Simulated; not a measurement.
# HfNbSe4: what a guessed cell relaxes into, part 2 of 2

Aim: relax a trial structure of HfNbSe4 and see where it ends.

DFT PBE, scalar-relativistic, plane waves, PAW. Earlier steps stand in the parts before.

## 4. Full relaxation

The end of the coarse run is made exact in the group found at a tolerance of 0.06 Å and reduced to its primitive cell.

input.yaml

```yaml
crystal:
  lattice:
    - [-2.7521530306, 2.7521530306, 5.0579235863]
    - [2.7521530306, -2.7521530306, 5.0579235863]
    - [2.7521530306, 2.7521530306, -5.0579235863]
  atoms:
    - { symbol: Hf, position: [0.0, 0.0, 0.0], spin: -0.22 }
    - { symbol: Nb, position: [0.5, 0.5, 0.0], spin: 1.32 }
    - { symbol: Se, position: [0.25, 0.75, 0.5] }
    - { symbol: Se, position: [0.75, 0.25, 0.5] }
    - { symbol: Se, position: [0.2540210431, 0.2540210431, 0.0] }
    - { symbol: Se, position: [0.7459789569, 0.7459789569, 0.0] }
basis:
  ecutwfc: 420
kpoints:
  mp_grid: { grid: [10, 10, 10] }
hamiltonian:
  xc: pbe
scf:
  occupations: { method: gaussian, width: 0.1 }
output:
  forces: true
  stress: true
  eigenvalues: true
  populations: true
  write_density: true
  write_potential: true
  elf: true
  volumetric_format: npy
magnetization:
  spin_polarized: true
relax:
  adjacent_minimum: "off"
  f_tol: 0.01
  max_steps: 80
  cell: { stress_tol: 0.05 }
```

On the command line:

```bash
dft run input.yaml --threads 1 --pin off --max-ram 2560MiB --backend cpu --events-out ev --progress --plain --runs-dir out
```

The log of the run (excerpt; [...] marks lines left out):

```text
Warning: RAYON_NUM_THREADS=1 ignored (pool sized by the plan → 1); use --threads N
[...]
Pseudopotentials: kind: paw
Pseudopotential: Hf, paw, valence charge 26, recommended cutoff 420 eV (normal), Hf.paw
Pseudopotential: Nb, paw, valence charge 13, recommended cutoff 420 eV (normal), Nb.paw
Pseudopotential: Se, paw, valence charge 16, recommended cutoff 420 eV (normal), Se.paw
Functional definition: PBE
[...]
Crystal: 6 atoms, lattice volume = 153.242 Å³
Basis set: ecut = 420 eV, 2969 PW (Γ), exchange–correlation on 90×90×90 points (8 copies of the dense FFT grid, shifted against one another)
Bands: 63, of which v1, the nominal top of the filled ones, is band 52 counted from 1 (51 counted from 0)
Symmetry: 16 space group operations
Space group: I4/mmm (ITA 139), of the structure as read, at distance tolerance 5.4e-5 Å
[...]
  cell:  # Å, volume = 151.6447 Å³
    - [-2.7430087293778254, 2.7430087293778254, 5.038635120287431]
    - [2.7430087293778254, -2.7430087293778254, 5.038635120287431]
    - [2.7430087293778254, 2.7430087293778254, -5.038635120287431]
  atoms:
    - { symbol: Hf, position: [5.716191128560859e-20, 5.716191128560866e-20, 7.708627321139721e-35] }
    - { symbol: Nb, position: [0.5000000000000001, 0.5000000000000001, 7.708627321139721e-35] }
    - { symbol: Se, position: [0.2500000000000001, 0.75, 0.49999999999999994] }
    - { symbol: Se, position: [0.75, 0.2500000000000001, 0.49999999999999994] }
    - { symbol: Se, position: [0.25567172754191664, 0.25567172754191664, 5.740467154040218e-35] }
    - { symbol: Se, position: [0.7443282724580836, 0.7443282724580836, 5.521782691029162e-35] }
--- Löwdin populations: 6 sites ---
  site symbol       q [e]    m [muB]
     0     Hf     25.5693    -0.5082
     1     Nb     12.9503     1.2135
     2     Se     16.1436     0.0146
     3     Se     16.1436     0.0146
     4     Se     15.9175    -0.0334
     5     Se     15.9175    -0.0334
  spilling = 0.003476 (of n_electrons = 103.000000)
```

Wall time 13 min (1 thread of Intel Xeon at 2.70GHz, shared host); peak memory 1.4 GiB.

The steps of the relaxation:

| step | energy from step 1 (eV/cell) | largest force component (eV/Å) | pressure (GPa) | volume (Å³) |
| --- | --- | --- | --- | --- |
| 1 | 0.0000 | 0.2152 | -0.47 | 153.24 |
| 2 | -0.0066 | 0.0117 | 0.01 | 151.57 |
| 3 | -0.0066 | 0.0037 | 0.00 | 151.64 |
| 4 | -0.0064 | 0.0037 | 0.00 | 151.64 |

Step 1 is the start. Step 4 repeats the geometry before it on a plane-wave basis chosen anew for that cell, so its energy need not be comparable with the rows above.

Lengths and angles in the start's conventional setting:

|  | before | after | change |
| --- | --- | --- | --- |
| a (Å) | 5.504 | 5.486 | -0.3 % |
| b (Å) | 5.504 | 5.486 | -0.3 % |
| c (Å) | 10.116 | 10.077 | -0.4 % |
| volume (Å³/atom) | 25.54 | 25.27 | -1.0 % |
| shortest distance (Å) | 2.488 | 2.462 | -1.0 % |
| space group (0.01 Å) | I4/mmm | I4/mmm | same |

Forces and stress were held to the start's 16 operations: a distortion of lower symmetry was not tested.

Site by site:

| atom | moment in the atom's sphere (μB) | Löwdin electrons |
| --- | --- | --- |
| Hf1 | -0.20 | 25.57 |
| Nb2 | 0.69 | 12.95 |
| Se3 | 0.01 | 16.14 |
| Se4 | 0.01 | 16.14 |
| Se5 | -0.02 | 15.92 |
| Se6 | -0.02 | 15.92 |

The Löwdin counts miss 0.36 of the 103 electrons, which the atomic orbitals do not span, so they are no charges.

Axes a, b and c in the maps are those of this run's conventional cell (a, b, c = 5.486, 5.486, 10.077 Å).

Density in a lattice plane of the grid's cell (edges 5.49 and 10.08 Å, at 0.000 of the third edge), which holds Hf and Nb and Se.

Ten even steps from ' ' (0.03 e/Å³) to '@' (41.06 e/Å³):
```
--..                      ..
                            
                            
              ..            
@@::        ::@@::        ::
::            ..            
                            
                            
..                          
....                      ..
..                          
                            
                            
::            ..            
@@::        ::@@::        ::
              ..            
                            
                            
--..                      ..
%%==                      ==
```
Columns run along the first of these edges and rows up along the second, over one cell in 14 and 20 even steps from the bottom left corner. Atoms in the plane (fractional): Hf at (0.00, 0.00), Nb at (0.00, 0.50), Se at (0.50, 0.25), Se at (0.50, 0.75), Se at (0.00, 0.26), Se at (0.00, 0.74).

ELF in the same plane.

Values, 12 rows by 6 columns:
```
0.52 0.09 0.17 0.29 0.17 0.09
0.84 0.56 0.59 0.81 0.59 0.56
0.14 0.68 0.72 0.16 0.72 0.68
0.82 0.61 0.54 0.81 0.54 0.61
0.48 0.14 0.15 0.29 0.15 0.15
0.05 0.38 0.12 0.08 0.12 0.38
0.48 0.15 0.15 0.29 0.15 0.14
0.82 0.61 0.54 0.81 0.54 0.61
0.14 0.68 0.72 0.16 0.72 0.68
0.84 0.56 0.59 0.81 0.59 0.56
0.52 0.09 0.17 0.29 0.17 0.09
0.76 0.40 0.16 0.08 0.16 0.40
```
Columns run along the first of these edges and rows up along the second, over one cell in 6 and 12 even steps from the bottom left corner. Atoms in the plane (fractional): Hf at (0.00, 0.00), Nb at (0.00, 0.50), Se at (0.50, 0.25), Se at (0.50, 0.75), Se at (0.00, 0.26), Se at (0.00, 0.74).

Both are smooth fields of the valence electrons: close to the nuclei they are not physical.

Spin density (up less down) in a lattice plane of the grid's cell (edges 5.49 and 10.08 Å, at 0.000 of the third edge), which holds Hf and Nb and Se.

Ten even steps from '0' (-0.06 e/Å³) to '9' (0.20 e/Å³):
```
01112222222111
11122222222211
22222222222222
22222222222222
22222222222222
22222222222222
22222222222222
23322222222233
69632222222369
97432222222347
69632222222369
23322222222233
22222222222222
22222222222222
22222222222222
22222222222222
22222222222222
11122222222211
01112222222111
01111222221111
```
Columns run along the first of these edges and rows up along the second, over one cell in 14 and 20 even steps from the bottom left corner. Atoms in the plane (fractional): Hf at (0.00, 0.00), Nb at (0.00, 0.50), Se at (0.50, 0.25), Se at (0.50, 0.75), Se at (0.00, 0.26), Se at (0.00, 0.74).

The highest ELF values outside the cores: 0.85 in the shell around Se, 0.8 Å from Se; 0.83 on the Se–Nb line, 0.8 Å from Se; 0.82 beside Se, off the lines to its neighbours, 0.9 Å from Se.

## 5. Summary of results

The summary covers parts 1 to 2. Changes of volume or cell count from the first structure of part 1.

| quantity | value |
| --- | --- |
| symmetry at the end (tolerance 0.05 Å) | space group I4/mmm (No. 139) |
| conventional cell | a = 5.486 Å, b = 5.486 Å, c = 10.077 Å, α = 90.00°, β = 90.00°, γ = 90.00° |
| volume | 25.27 Å³/atom |
| energy over the elements | +0.73 eV/atom |
| gap on the mesh | none (metal) |
| total moment | 0.66 μB/cell |

**Reading.** The space group I4/mmm (No. 139) is kept, and the volume per atom shrinks by 3.2 % from the first guess. The formation energy is positive, so the separate elements lie lower. No finished test with a distortion of lower symmetry is shown, so the end may be a saddle point. Spin-orbit coupling is left out for Hf. An odd count of electrons in a cell without spin polarisation forces a partly filled band, so those cells are metals by count; spin or a larger cell could change that. Other magnetic orders were not searched.
